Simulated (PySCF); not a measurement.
# CdH⁺: changing the method, part 2 of 2

PySCF 2.14.0; each run moves one setting of the base script, with the edits that it forces. The steps go on from the part before.

## (7) Geometry optimisation

Variant 5 changes step after the SCF: mp2 → optimize.

Contents of input.py:

```python
from pyscf import gto, scf
from pyscf.geomopt.geometric_solver import optimize

mol = gto.M(
    atom='Cd 0 0 0; H 0 0 1.911',
    basis='crenbl',
    ecp={'Cd': 'crenbl'},
    charge=1,
    spin=0,
    verbose=4,
)
mf = scf.RHF(mol)
mf.kernel()
mol_eq = optimize(mf, maxsteps=30)
print('optimised geometry (angstrom)')
print(mol_eq.tostring('raw'))
print('orbital energies (hartree):', mf.mo_energy[..., max(0, mol.nelec[1]-3):mol.nelec[0]+3].round(4))
```

Launch:

```
$ OMP_NUM_THREADS=1 python input.py
```

Standard output:

```text
PySCF version 2.14.0

[INPUT] verbose = 4
[INPUT] num. atoms = 2
[INPUT] num. electrons = 20
[INPUT] charge = 1
[INPUT] spin (= nelec alpha-beta = 2S) = 0
[INPUT] symmetry False subgroup None
[INPUT] Mole.unit = angstrom
[INPUT] Symbol           X                Y                Z      unit          X                Y                Z       unit  Magmom
[INPUT]  1 Cd     0.000000000000   0.000000000000   0.000000000000 AA    0.000000000000   0.000000000000   0.000000000000 Bohr   0.0
[INPUT]  2 H      0.000000000000   0.000000000000   1.911000000000 AA    0.000000000000   0.000000000000   3.611266624044 Bohr   0.0

nuclear repulsion = 5.53822303422292
number of shells = 18
number of NR pGTOs = 44
number of NR cGTOs = 44
basis = crenbl
ecp = {'Cd': 'crenbl'}

******** <class 'pyscf.scf.hf.RHF'> ********
method = RHF
initial guess = minao
damping factor = 0
level_shift factor = 0
DIIS = <class 'pyscf.scf.diis.CDIIS'>
diis_start_cycle = 1
diis_space = 8
diis_damp = 0
SCF conv_tol = 1e-09
SCF conv_tol_grad = None
SCF max_cycles = 50
direct_scf = True
direct_scf_tol = 1e-13
Set gradient conv threshold to 3.16228e-05
Initial guess from minao.
init E= -135.307809152115
  HOMO = -0.74780902713707  LUMO = -0.422325091527997  gap/eV = 8.85687
cycle= 1 E= -165.642951324727  delta_E= -30.3  |g|=  2.3  |ddm|= 9.59
  HOMO = -0.574545890795167  LUMO = -0.232280980730025  gap/eV = 9.31350
cycle= 2 E= -165.953908354451  delta_E= -0.311  |g|= 1.52  |ddm|= 3.24
  HOMO = -0.629683577101288  LUMO = -0.266110095286656  gap/eV = 9.89334
cycle= 3 E= -166.186233052126  delta_E= -0.232  |g|= 0.0901  |ddm|= 1.03
  HOMO = -0.619604534797879  LUMO = -0.256431435258623  gap/eV = 9.88244
cycle= 4 E= -166.187953741863  delta_E= -0.00172  |g|= 0.0148  |ddm|= 0.124
  HOMO = -0.619530921708281  LUMO = -0.256212030180493  gap/eV = 9.88641
cycle= 5 E= -166.18817447906  delta_E= -0.000221  |g|= 0.00385  |ddm|= 0.0537
  HOMO = -0.618571627498616  LUMO = -0.256450225840586  gap/eV = 9.85383
cycle= 6 E= -166.188190887333  delta_E= -1.64e-05  |g|= 0.000593  |ddm|= 0.0152
  HOMO = -0.61862125071436  LUMO = -0.256411045379016  gap/eV = 9.85624
cycle= 7 E= -166.188191175101  delta_E= -2.88e-07  |g|= 0.000131  |ddm|= 0.00159
  HOMO = -0.618612173468605  LUMO = -0.256402306139202  gap/eV = 9.85623
cycle= 8 E= -166.188191189485  delta_E= -1.44e-08  |g|= 1.74e-05  |ddm|= 0.000334
  HOMO = -0.618611131535322  LUMO = -0.256405200153035  gap/eV = 9.85613
cycle= 9 E= -166.188191189697  delta_E= -2.12e-10  |g|= 3.17e-06  |ddm|= 4.73e-05
  HOMO = -0.61861087740311  LUMO = -0.256405035209946  gap/eV = 9.85612
Extra cycle  E= -166.188191189699  delta_E= -1.76e-12  |g|= 1.77e-06  |ddm|= 5.44e-06
converged SCF energy = -166.188191189699
Create scanner for <class 'pyscf.grad.rhf.Gradients'>
Create scanner for <class 'pyscf.scf.hf.RHF'>
input.py

Current date and time:

#|     Arguments passed to driver run_optimizer():      |#
logIni                    <dir>
maxiter                   30
----------------------------------------------------------
Custom engine selected.
Bonds will be generated from interatomic distances less than 1.20 times sum of covalent radii
6 internal coordinates being used (instead of 6 Cartesians)
Internal coordinate system (atoms numbered from 1):
Distance 1-2
Translation-X 1-2
Translation-Y 1-2
Translation-Z 1-2
Rotation-A 1-2
Rotation-B 1-2
Rotation-C 1-2
> ===== Optimization Info: ====
> Job type: Energy minimization
> Maximum number of optimization cycles: 30
> Initial / maximum trust radius (Angstrom): 0.100 / 0.300
> Convergence Criteria:
> Will converge when all 5 criteria are reached:
>  |Delta-E| < 1.00e-06
>  RMS-Grad  < 3.00e-04
>  Max-Grad  < 4.50e-04
>  RMS-Disp  < 1.20e-03
>  Max-Disp  < 1.80e-03
> === End Optimization Info ===

Geometry optimization cycle 1
Cartesian coordinates (Angstrom)
 Atom        New coordinates             dX        dY        dZ
  Cd   0.000000   0.000000   0.000000    0.000000  0.000000  0.000000
   H   0.000000   0.000000   1.911000    0.000000  0.000000  0.000000

WARN: Mole.unit (angstrom) is changed to Bohr

New geometry
   1 Cd     0.000000000000   0.000000000000   0.000000000000 AA    0.000000000000   0.000000000000   0.000000000000 Bohr
   2 H      0.000000000000   0.000000000000   1.911000000000 AA    0.000000000000   0.000000000000   3.611266624044 Bohr

******** <class 'pyscf.scf.hf.RHF_Scanner'> ********
method = RHF_Scanner
initial guess = minao
damping factor = 0
level_shift factor = 0
DIIS = <class 'pyscf.scf.diis.CDIIS'>
diis_start_cycle = 1
diis_space = 8
diis_damp = 0
SCF conv_tol = 1e-09
SCF conv_tol_grad = None
SCF max_cycles = 50
direct_scf = True
direct_scf_tol = 1e-13
Set gradient conv threshold to 3.16228e-05
init E= -166.188191189699
  HOMO = -0.618610945891011  LUMO = -0.256405192575663  gap/eV = 9.85612
cycle= 1 E= -166.188191189699  delta_E= -4.26e-13  |g|= 1.12e-06  |ddm|= 1.77e-06
  HOMO = -0.618610904744051  LUMO = -0.256405150067848  gap/eV = 9.85612
Extra cycle  E= -166.188191189699  delta_E=    0  |g|= 6.86e-07  |ddm|= 1.35e-06
converged SCF energy = -166.188191189699

******** <class 'pyscf.grad.rhf.Gradients_Scanner'> for <class 'pyscf.scf.hf.RHF_Scanner'> ********
unit = Eh/Bohr
--------------- RHF_Scanner gradients ---------------
         x                y                z
0 Cd    -0.0000000000     0.0000000000    -0.0354396137
1 H     0.0000000000    -0.0000000000     0.0354396137
----------------------------------------------
cycle 1: E = -166.18819119  dE = -166.188  norm(grad) = 0.0501192
Step    0 : Gradient = 3.544e-02/3.544e-02 (rms/max) Energy = -166.1881911897
Hessian Eigenvalues: 5.00000e-02 5.00000e-02 5.00000e-02 ... 5.00000e-02 5.00000e-02 6.74565e-02

Geometry optimization cycle 2
Cartesian coordinates (Angstrom)
 Atom        New coordinates             dX        dY        dZ
  Cd   0.000000  -0.000000   0.100000    0.000000 -0.000000  0.100000
   H  -0.000000   0.000000   1.811000   -0.000000  0.000000 -0.100000
New geometry
   1 Cd     0.000000000000  -0.000000000000   0.100000000003 AA    0.000000000000  -0.000000000000   0.188972612463 Bohr
   2 H     -0.000000000000   0.000000000000   1.810999999997 AA   -0.000000000000   0.000000000000   3.422294011581 Bohr

******** <class 'pyscf.scf.hf.RHF_Scanner'> ********
method = RHF_Scanner
initial guess = minao
damping factor = 0
level_shift factor = 0
DIIS = <class 'pyscf.scf.diis.CDIIS'>
diis_start_cycle = 1
diis_space = 8
diis_damp = 0
SCF conv_tol = 1e-09
SCF conv_tol_grad = None
SCF max_cycles = 50
direct_scf = True
direct_scf_tol = 1e-13
Set gradient conv threshold to 3.16228e-05
init E= -166.26234016405
  HOMO = -0.62369948849117  LUMO = -0.230589101060912  gap/eV = 10.69708
cycle= 1 E= -166.196004571784  delta_E= 0.0663  |g|= 0.0222  |ddm|= 0.119
  HOMO = -0.645381138597745  LUMO = -0.250913936068025  gap/eV = 10.73400
cycle= 2 E= -166.196272274426  delta_E= -0.000268  |g|= 0.00597  |ddm|= 0.0529
  HOMO = -0.642166651628588  LUMO = -0.250198172101835  gap/eV = 10.66601
cycle= 3 E= -166.196285209065  delta_E= -1.29e-05  |g|= 0.00283  |ddm|= 0.0139
  HOMO = -0.641973799642266  LUMO = -0.250088810049786  gap/eV = 10.66373
cycle= 4 E= -166.196287302649  delta_E= -2.09e-06  |g|= 0.0008  |ddm|= 0.00619
  HOMO = -0.642037216235106  LUMO = -0.249965348800455  gap/eV = 10.66882
cycle= 5 E= -166.196287703522  delta_E= -4.01e-07  |g|= 0.000191  |ddm|= 0.00278
  HOMO = -0.642071558504271  LUMO = -0.249975999441272  gap/eV = 10.66946
cycle= 6 E= -166.1962877263  delta_E= -2.28e-08  |g|= 3.97e-05  |ddm|= 0.000517
  HOMO = -0.642078216584103  LUMO = -0.249977025035746  gap/eV = 10.66962
cycle= 7 E= -166.196287727766  delta_E= -1.47e-09  |g|= 4.41e-06  |ddm|= 0.000114
  HOMO = -0.642078237723957  LUMO = -0.249977074979988  gap/eV = 10.66962
cycle= 8 E= -166.196287727786  delta_E= -2.06e-11  |g|= 6.92e-07  |ddm|= 1.39e-05
  HOMO = -0.642078277573003  LUMO = -0.249977029780893  gap/eV = 10.66962
Extra cycle  E= -166.196287727787  delta_E= -4.55e-13  |g|= 2.85e-07  |ddm|= 1.66e-06
converged SCF energy = -166.196287727787

******** <class 'pyscf.grad.rhf.Gradients_Scanner'> for <class 'pyscf.scf.hf.RHF_Scanner'> ********
unit = Eh/Bohr
--------------- RHF_Scanner gradients ---------------
         x                y                z
0 Cd    -0.0000000000    -0.0000000000    -0.0032380037
1 H     0.0000000000     0.0000000000     0.0032380037
----------------------------------------------
cycle 2: E = -166.196287728  dE = -0.00809654  norm(grad) = 0.00457923
Step    1 : Displace = 1.000e-01/1.000e-01 (rms/max) Trust = 1.000e-01 (=) Grad = 3.238e-03/3.238e-03 (rms/max) E (change) = -166.1962877278 (-8.097e-03) Quality = 0.944
Hessian Eigenvalues: 5.00000e-02 5.00000e-02 5.00000e-02 ... 5.00000e-02 5.00000e-02 8.52018e-02

Geometry optimization cycle 3
Cartesian coordinates (Angstrom)
 Atom        New coordinates             dX        dY        dZ
  Cd   0.000000   0.000000   0.110055    0.000000  0.000000  0.010055
   H  -0.000000  -0.000000   1.800945   -0.000000 -0.000000 -0.010055
New geometry
   1 Cd     0.000000000000   0.000000000000   0.110055409508 AA    0.000000000000   0.000000000000   0.207974582498 Bohr
   2 H     -0.000000000000  -0.000000000000   1.800944590492 AA   -0.000000000000  -0.000000000000   3.403292041546 Bohr

******** <class 'pyscf.scf.hf.RHF_Scanner'> ********
method = RHF_Scanner
initial guess = minao
damping factor = 0
level_shift factor = 0
DIIS = <class 'pyscf.scf.diis.CDIIS'>
diis_start_cycle = 1
diis_space = 8
diis_damp = 0
SCF conv_tol = 1e-09
SCF conv_tol_grad = None
SCF max_cycles = 50
direct_scf = True
direct_scf_tol = 1e-13
Set gradient conv threshold to 3.16228e-05
init E= -166.202698069915
  HOMO = -0.642594625973151  LUMO = -0.247505372934141  gap/eV = 10.75093
cycle= 1 E= -166.196317570083  delta_E= 0.00638  |g|= 0.00232  |ddm|= 0.0149
  HOMO = -0.6447051537054  LUMO = -0.249411307155927  gap/eV = 10.75649
cycle= 2 E= -166.196320271157  delta_E= -2.7e-06  |g|= 0.000552  |ddm|= 0.00543
  HOMO = -0.644388775558074  LUMO = -0.249343605759836  gap/eV = 10.74973
cycle= 3 E= -166.19632042813  delta_E= -1.57e-07  |g|= 0.000247  |ddm|= 0.00165
  HOMO = -0.644391710030944  LUMO = -0.249331692502611  gap/eV = 10.75013
cycle= 4 E= -166.1963204501  delta_E= -2.2e-08  |g|= 8.81e-05  |ddm|= 0.000641
  HOMO = -0.64440066834791  LUMO = -0.249320593724509  gap/eV = 10.75068
cycle= 5 E= -166.196320454848  delta_E= -4.75e-09  |g|= 2.27e-05  |ddm|= 0.00027
  HOMO = -0.644404926587973  LUMO = -0.249322007937445  gap/eV = 10.75075
cycle= 6 E= -166.196320455219  delta_E= -3.71e-10  |g|= 4.54e-06  |ddm|= 6.58e-05
  HOMO = -0.64440528599865  LUMO = -0.249322017302362  gap/eV = 10.75076
Extra cycle  E= -166.196320455232  delta_E= -1.37e-11  |g|= 2.13e-06  |ddm|= 8.5e-06
converged SCF energy = -166.196320455232

******** <class 'pyscf.grad.rhf.Gradients_Scanner'> for <class 'pyscf.scf.hf.RHF_Scanner'> ********
unit = Eh/Bohr
--------------- RHF_Scanner gradients ---------------
         x                y                z
0 Cd     0.0000000000     0.0000000000     0.0015750892
1 H    -0.0000000000    -0.0000000000    -0.0015750892
----------------------------------------------
cycle 3: E = -166.196320455  dE = -3.27274e-05  norm(grad) = 0.00222751
Step    2 : Displace = 1.006e-02/1.006e-02 (rms/max) Trust = 1.414e-01 (+) Grad = 1.575e-03/1.575e-03 (rms/max) E (change) = -166.1963204552 (-3.273e-05) Quality = 0.532
Hessian Eigenvalues: 5.00000e-02 5.00000e-02 5.00000e-02 ... 5.00000e-02 5.00000e-02 1.26647e-01

Geometry optimization cycle 4
Cartesian coordinates (Angstrom)
 Atom        New coordinates             dX        dY        dZ
  Cd   0.000000   0.000000   0.106765   -0.000000 -0.000000 -0.003291
   H  -0.000000  -0.000000   1.804235    0.000000  0.000000  0.003291
New geometry
   1 Cd     0.000000000000   0.000000000000   0.106764767328 AA    0.000000000000   0.000000000000   0.201756170003 Bohr
   2 H     -0.000000000000  -0.000000000000   1.804235232672 AA   -0.000000000000  -0.000000000000   3.409510454041 Bohr

******** <class 'pyscf.scf.hf.RHF_Scanner'> ********
method = RHF_Scanner
initial guess = minao
damping factor = 0
level_shift factor = 0
DIIS = <class 'pyscf.scf.diis.CDIIS'>
diis_start_cycle = 1
diis_space = 8
diis_damp = 0
SCF conv_tol = 1e-09
SCF conv_tol_grad = None
SCF max_cycles = 50
direct_scf = True
direct_scf_tol = 1e-13
Set gradient conv threshold to 3.16228e-05
init E= -166.194258530673
  HOMO = -0.644235893861534  LUMO = -0.250128018398803  gap/eV = 10.72422
cycle= 1 E= -166.196329656269  delta_E= -0.00207  |g|= 0.000761  |ddm|= 0.00494
  HOMO = -0.643549149269105  LUMO = -0.249507712968881  gap/eV = 10.72241
cycle= 2 E= -166.196329944428  delta_E= -2.88e-07  |g|= 0.000179  |ddm|= 0.00177
  HOMO = -0.643652162683933  LUMO = -0.249529749956388  gap/eV = 10.72462
cycle= 3 E= -166.196329961443  delta_E= -1.7e-08  |g|= 7.87e-05  |ddm|= 0.000547
  HOMO = -0.643650631270463  LUMO = -0.249533780472184  gap/eV = 10.72447
cycle= 4 E= -166.196329963789  delta_E= -2.35e-09  |g|= 2.88e-05  |ddm|= 0.00021
  HOMO = -0.643647712158825  LUMO = -0.249537311235098  gap/eV = 10.72429
cycle= 5 E= -166.196329964286  delta_E= -4.97e-10  |g|= 7.46e-06  |ddm|= 8.6e-05
  HOMO = -0.643646490187515  LUMO = -0.249536748271007  gap/eV = 10.72427
Extra cycle  E= -166.196329964317  delta_E= -3.16e-11  |g|= 3.65e-06  |ddm|= 1.42e-05
converged SCF energy = -166.196329964317

******** <class 'pyscf.grad.rhf.Gradients_Scanner'> for <class 'pyscf.scf.hf.RHF_Scanner'> ********
unit = Eh/Bohr
--------------- RHF_Scanner gradients ---------------
         x                y                z
0 Cd     0.0000000000     0.0000000000    -0.0000395224
1 H    -0.0000000000    -0.0000000000     0.0000395224
----------------------------------------------
cycle 4: E = -166.196329964  dE = -9.50909e-06  norm(grad) = 5.58931e-05
Step    3 : Displace = 3.291e-03/3.291e-03 (rms/max) Trust = 1.414e-01 (=) Grad = 3.952e-05/3.952e-05 (rms/max) E (change) = -166.1963299643 (-9.509e-06) Quality = 0.971
Hessian Eigenvalues: 5.00000e-02 5.00000e-02 5.00000e-02 ... 5.00000e-02 5.00000e-02 1.29825e-01

Geometry optimization cycle 5
Cartesian coordinates (Angstrom)
 Atom        New coordinates             dX        dY        dZ
  Cd   0.000000   0.000000   0.106845   -0.000000 -0.000000  0.000081
   H  -0.000000  -0.000000   1.804155    0.000000  0.000000 -0.000081
New geometry
   1 Cd     0.000000000000   0.000000000000   0.106845315500 AA    0.000000000000   0.000000000000   0.201908383989 Bohr
   2 H     -0.000000000000  -0.000000000000   1.804154684500 AA   -0.000000000000  -0.000000000000   3.409358240055 Bohr

******** <class 'pyscf.scf.hf.RHF_Scanner'> ********
method = RHF_Scanner
initial guess = minao
damping factor = 0
level_shift factor = 0
DIIS = <class 'pyscf.scf.diis.CDIIS'>
diis_start_cycle = 1
diis_space = 8
diis_damp = 0
SCF conv_tol = 1e-09
SCF conv_tol_grad = None
SCF max_cycles = 50
direct_scf = True
direct_scf_tol = 1e-13
Set gradient conv threshold to 3.16228e-05
init E= -166.196380768323
  HOMO = -0.6436505223518  LUMO = -0.249517077283071  gap/eV = 10.72492
cycle= 1 E= -166.196329970199  delta_E= 5.08e-05  |g|= 1.8e-05  |ddm|= 0.000119
  HOMO = -0.643667175870132  LUMO = -0.249532212317715  gap/eV = 10.72496
cycle= 2 E= -166.196329970363  delta_E= -1.64e-10  |g|= 3.82e-06  |ddm|= 4.19e-05
  HOMO = -0.643664795112999  LUMO = -0.249531757022133  gap/eV = 10.72491
Extra cycle  E= -166.196329970371  delta_E= -7.62e-12  |g|= 1.4e-06  |ddm|= 1.22e-05
converged SCF energy = -166.196329970371

******** <class 'pyscf.grad.rhf.Gradients_Scanner'> for <class 'pyscf.scf.hf.RHF_Scanner'> ********
unit = Eh/Bohr
--------------- RHF_Scanner gradients ---------------
         x                y                z
0 Cd     0.0000000000    -0.0000000000    -0.0000001322
1 H    -0.0000000000     0.0000000000     0.0000001322
----------------------------------------------
cycle 5: E = -166.19632997  dE = -6.05357e-09  norm(grad) = 1.8697e-07
Step    4 : Displace = 8.055e-05/8.055e-05 (rms/max) Trust = 2.000e-01 (+) Grad = 1.322e-07/1.322e-07 (rms/max) E (change) = -166.1963299704 (-6.054e-09) Quality = 1.006
Hessian Eigenvalues: 5.00000e-02 5.00000e-02 5.00000e-02 ... 5.00000e-02 5.00000e-02 1.29825e-01
Converged! =D

    #| If this code has benefited your research, please support us by citing: |#
    #| Wang, L.-P.; Song, C.C. (2016) "Geometry optimization made simple with |#
    #| translation and rotation coordinates", J. Chem, Phys. 144, 214108.     |#
    #|                                     |#
optimised geometry (angstrom)
Cd          0.00000000        0.00000000        0.10684532
H          -0.00000000       -0.00000000        1.80415468
orbital energies (hartree): [-1.0357 -1.0357 -0.6186 -0.2564 -0.1491 -0.1491]
```

It took 5.5 s on 1 thread of AMD EPYC 7R43, shared host.

This run: at the starting geometry E(SCF) = -166.188191 Eh (no change), 9 cycles, optimised bond 1.697 Å in 5 steps; the optimisation lowers the energy by 0.221 eV.

Along the way:

```tsv
step	energy from step 1 (hartree)
1	0.000000
2	-0.008097
3	-0.008129
4	-0.008139
5	-0.008139
```

The bond:

```tsv
bond	before (Å)	after (Å)	change (Å)
Cd1–H2	1.911	1.697	-0.214
```

## (8) Comparison

The summary covers parts 1 to 2.

```tsv
run	E(SCF) (hartree)	from base (eV)	cycles	gap (eV)	after the SCF
base	-166.188191	0	9	9.86	MP2 correlation -6.388 eV
stability test	-166.188191	0.0000	9	9.86	unstable: RHF/RKS -> UHF/UKS
pw91 (RKS)	-167.115050	not comparable	12	3.42	n/a
ROHF	-166.188191	0.0000	9	n/a	MP2 correlation -6.388 eV
SCF alone	-166.188191	0.0000	9	9.86	n/a
geometry optimisation	-166.188191	0.0000	9	9.86	bond 1.697 Å, -0.221 eV
```

SCF columns refer to the geometry typed in the script.

Wall time on 1 thread of AMD EPYC 7R43, shared host, start-up included: base 2.4 s; stability test 2.7 s; pw91 (RKS) 3.4 s; ROHF 2.5 s; SCF alone 1.6 s; geometry optimisation 5.5 s.

**Reading.** The SCF energy stays the same, to the digits that matter, with ROHF. A lower total energy from another functional means nothing by itself.
